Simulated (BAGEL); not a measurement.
# CH4AlClS (SMILES C[S][AlH][Cl]) at HF/3-21G (density fitting with qzvpp-jkfit)

What is the vertical singlet–triplet gap of CH4AlClS at HF/3-21G (density fitting with qzvpp-jkfit)? 

The calculation is run with BAGEL 1.2.2.

### Step 1. Starting point

CH4AlClS has 8 atoms, charge 0, and is taken as a singlet. As SMILES, `C[S][AlH][Cl]`. The coordinates come from a PBE0-D4/def2-TZVP relaxation. This is one conformer, not always the lowest.

Bond lengths: C1–S2 1.824 Å, S2–Al3 2.158 Å, Al3–Cl4 2.092 Å, C1–H5 1.091 Å, C1–H6 1.089 Å, C1–H7 1.089 Å, Al3–H8 1.574 Å. Angles: C1–S2–Al3 100.1°, S2–Al3–Cl4 118.0°, S2–C1–H5 112.0°, S2–C1–H6 108.6°, S2–C1–H7 108.7°, S2–Al3–H8 120.9°, Cl4–Al3–H8 121.0°, H5–C1–H6 109.0°, H5–C1–H7 109.0°, H6–C1–H7 109.4°.

### Step 2. The energy at HF/3-21G (density fitting with qzvpp-jkfit)

input.json reads:

```json
{ "bagel" : [

{
  "title" : "molecule",
  "basis" : "3-21g",
  "df_basis" : "qzvpp-jkfit",
  "angstrom" : true,
  "geometry" : [
    { "atom" : "C", "xyz" : [   -1.003900,    0.824800,   -0.567300 ] },
    { "atom" : "S", "xyz" : [   -0.818100,   -0.960900,   -0.245100 ] },
    { "atom" : "Al", "xyz" : [    1.154600,   -0.986000,    0.629500 ] },
    { "atom" : "Cl", "xyz" : [    1.941400,   -2.829900,    1.225800 ] },
    { "atom" : "H", "xyz" : [   -0.123700,    1.389800,   -0.258700 ] },
    { "atom" : "H", "xyz" : [   -1.163400,    0.971100,   -1.634500 ] },
    { "atom" : "H", "xyz" : [   -1.870600,    1.189500,   -0.018200 ] },
    { "atom" : "H", "xyz" : [    1.975600,    0.344400,    0.812700 ] }
  ]
},
{
  "title" : "hf"
},
{
  "title" : "print",
  "file" : "orbitals.molden",
  "orbitals" : true
}

]}
```

Started as:

```
$ BAGEL_NUM_THREADS=1 BAGEL input.json > input.out
```

Output:

```text
* using 1 threads per process

  ===============================================================
  ===============================================================

  *** Geometry ***

  { "atom" : "C", "xyz" : [     -1.897096,      1.558646,     -1.072042 ] },
  { "atom" : "S", "xyz" : [     -1.545985,     -1.815838,     -0.463172 ] },
  { "atom" : "Al", "xyz" : [      2.181878,     -1.863270,      1.189583 ] },
  { "atom" : "Cl", "xyz" : [      3.668714,     -5.347736,      2.316426 ] },
  { "atom" : "H", "xyz" : [     -0.233759,      2.626341,     -0.488872 ] },
  { "atom" : "H", "xyz" : [     -2.198507,      1.835113,     -3.088757 ] },
  { "atom" : "H", "xyz" : [     -3.534922,      2.247829,     -0.034393 ] },
  { "atom" : "H", "xyz" : [      3.733343,      0.650822,      1.535780 ] },

  Number of auxiliary basis functions:      531

  Since a DF basis is specified, we compute 2- and 3-index integrals:
    o Being stored without compression. Storage requirement is 0.013 GB

  Number of basis functions:       56
  Number of electrons      :       56

    * METHOD: MOLECULE                             0.24

  *** RHF ***

  === Nuclear Repulsion ===
   240.8944821599

      * DIIS with orbital gradients will be used.

  === RHF iteration (3-21g) ===
      0      -1133.46853498          0.01011632           0.07
      1      -1133.52011466          0.00293262           0.06
      2      -1133.52516860          0.00082062           0.06
      3      -1133.52563457          0.00008860           0.06
      4      -1133.52564393          0.00002043           0.06
      5      -1133.52564442          0.00000771           0.06
      6      -1133.52564448          0.00000271           0.06
      7      -1133.52564449          0.00000051           0.06
      8      -1133.52564449          0.00000018           0.06
      9      -1133.52564449          0.00000007           0.06
     10      -1133.52564449          0.00000001           0.06
     11      -1133.52564449          0.00000000           0.06
    * SCF iteration converged.

    * Permanent dipole moment:
           (   -0.007705,    -1.560837,     0.207042) a.u.

    * METHOD: HF                                   0.93

    * METHOD: PRINT                                0.01

  ===============================================================
```

Run time: 1.3 s. Hardware: 1 thread of Arm Neoverse V1, shared host; peak memory 0.097 GiB.

### Step 3. The triplet

calc.json reads:

```json
{ "bagel" : [

{
  "title" : "molecule",
  "basis" : "3-21g",
  "df_basis" : "qzvpp-jkfit",
  "angstrom" : "true",
  "geometry" : [
    { "atom" : "C", "xyz" : [      -1.003900,       0.824800,      -0.567300 ] },
    { "atom" : "S", "xyz" : [      -0.818100,      -0.960900,      -0.245100 ] },
    { "atom" : "Al", "xyz" : [       1.154600,      -0.986000,       0.629500 ] },
    { "atom" : "Cl", "xyz" : [       1.941400,      -2.829900,       1.225800 ] },
    { "atom" : "H", "xyz" : [      -0.123700,       1.389800,      -0.258700 ] },
    { "atom" : "H", "xyz" : [      -1.163400,       0.971100,      -1.634500 ] },
    { "atom" : "H", "xyz" : [      -1.870600,       1.189500,      -0.018200 ] },
    { "atom" : "H", "xyz" : [       1.975600,       0.344400,       0.812700 ] }
  ]
},

{
  "title" : "uhf",
  "nopen" : 2
},

{
  "title" : "print",
  "file" : "orbitals.molden",
  "orbitals" : "true"
}

]}
```

Started as:

```
$ BAGEL_NUM_THREADS=1 BAGEL calc.json > calc.out
```

Output:

```text
* using 1 threads per process

  ===============================================================
  ===============================================================

  *** Geometry ***

  { "atom" : "C", "xyz" : [     -1.897096,      1.558646,     -1.072042 ] },
  { "atom" : "S", "xyz" : [     -1.545985,     -1.815838,     -0.463172 ] },
  { "atom" : "Al", "xyz" : [      2.181878,     -1.863270,      1.189583 ] },
  { "atom" : "Cl", "xyz" : [      3.668714,     -5.347736,      2.316426 ] },
  { "atom" : "H", "xyz" : [     -0.233759,      2.626341,     -0.488872 ] },
  { "atom" : "H", "xyz" : [     -2.198507,      1.835113,     -3.088757 ] },
  { "atom" : "H", "xyz" : [     -3.534922,      2.247829,     -0.034393 ] },
  { "atom" : "H", "xyz" : [      3.733343,      0.650822,      1.535780 ] },

  Number of auxiliary basis functions:      531

  Since a DF basis is specified, we compute 2- and 3-index integrals:
    o Being stored without compression. Storage requirement is 0.013 GB

  Number of basis functions:       56
  Number of electrons      :       56

    * METHOD: MOLECULE                             0.23

  *** Open-shell HF ***

  === Nuclear Repulsion ===
   240.8944821599

      * DIIS with orbital gradients will be used.

  === UHF iteration (3-21g) ===
      0      -1133.22109057          0.02010766           0.12
      1      -1133.29365236          0.00702597           0.13
      2      -1133.30481638          0.00273729           0.12
      3      -1133.30731639          0.00110814           0.12
      4      -1133.30863722          0.00036100           0.12
      5      -1133.30916130          0.00023584           0.13
      6      -1133.30953019          0.00024240           0.13
      7      -1133.30980792          0.00020689           0.13
      8      -1133.31025738          0.00021846           0.13
      9      -1133.31019655          0.00016688           0.13
     10      -1133.31036552          0.00013024           0.13
     11      -1133.31053708          0.00008415           0.13
     12      -1133.31060640          0.00003595           0.13
     13      -1133.31062050          0.00001813           0.13
     14      -1133.31062219          0.00000598           0.12
     15      -1133.31062240          0.00000453           0.13
     16      -1133.31062247          0.00000353           0.13
     17      -1133.31062247          0.00000370           0.13
     18      -1133.31062247          0.00000231           0.13
     19      -1133.31062247          0.00000114           0.13
     20      -1133.31062246          0.00000057           0.13
     21      -1133.31062246          0.00000040           0.13
     22      -1133.31062247          0.00000031           0.13
     23      -1133.31062247          0.00000025           0.13
     24      -1133.31062247          0.00000014           0.13
     25      -1133.31062247          0.00000008           0.13
     26      -1133.31062247          0.00000006           0.13
     27      -1133.31062247          0.00000006           0.13
     28      -1133.31062247          0.00000006           0.13
     29      -1133.31062247          0.00000004           0.13
     30      -1133.31062247          0.00000002           0.13
     31      -1133.31062247          0.00000001           0.13
    * SCF iteration converged.

    * S^2 (UHF) is 2.0113

    * Permanent dipole moment:
           (    1.799567,    -2.180582,     1.089049) a.u.

    * METHOD: UHF                                  4.27

    * METHOD: PRINT                                0.01

  ===============================================================
```

It took 4.8 s on 1 thread of Arm Neoverse V1, shared host; peak memory 0.098 GiB.

### Step 4. Results

Level: HF/3-21G (density fitting with qzvpp-jkfit).

```
                                        quantity           value
                           singlet: total energy  -1133.52564 Eh
                          singlet: dipole moment          4.00 D
                            singlet: HOMO energy       -10.33 eV
                            singlet: LUMO energy         1.22 eV
                          singlet: HOMO–LUMO gap        11.55 eV
                           triplet: total energy  -1133.31062 Eh
                          triplet: dipole moment          7.70 D
                                   triplet: ⟨S²⟩           2.011
vertical energy of the triplet above the singlet        5.851 eV
```

In words: At this shape the triplet lies 5.85 eV (565 kJ/mol) above the singlet.
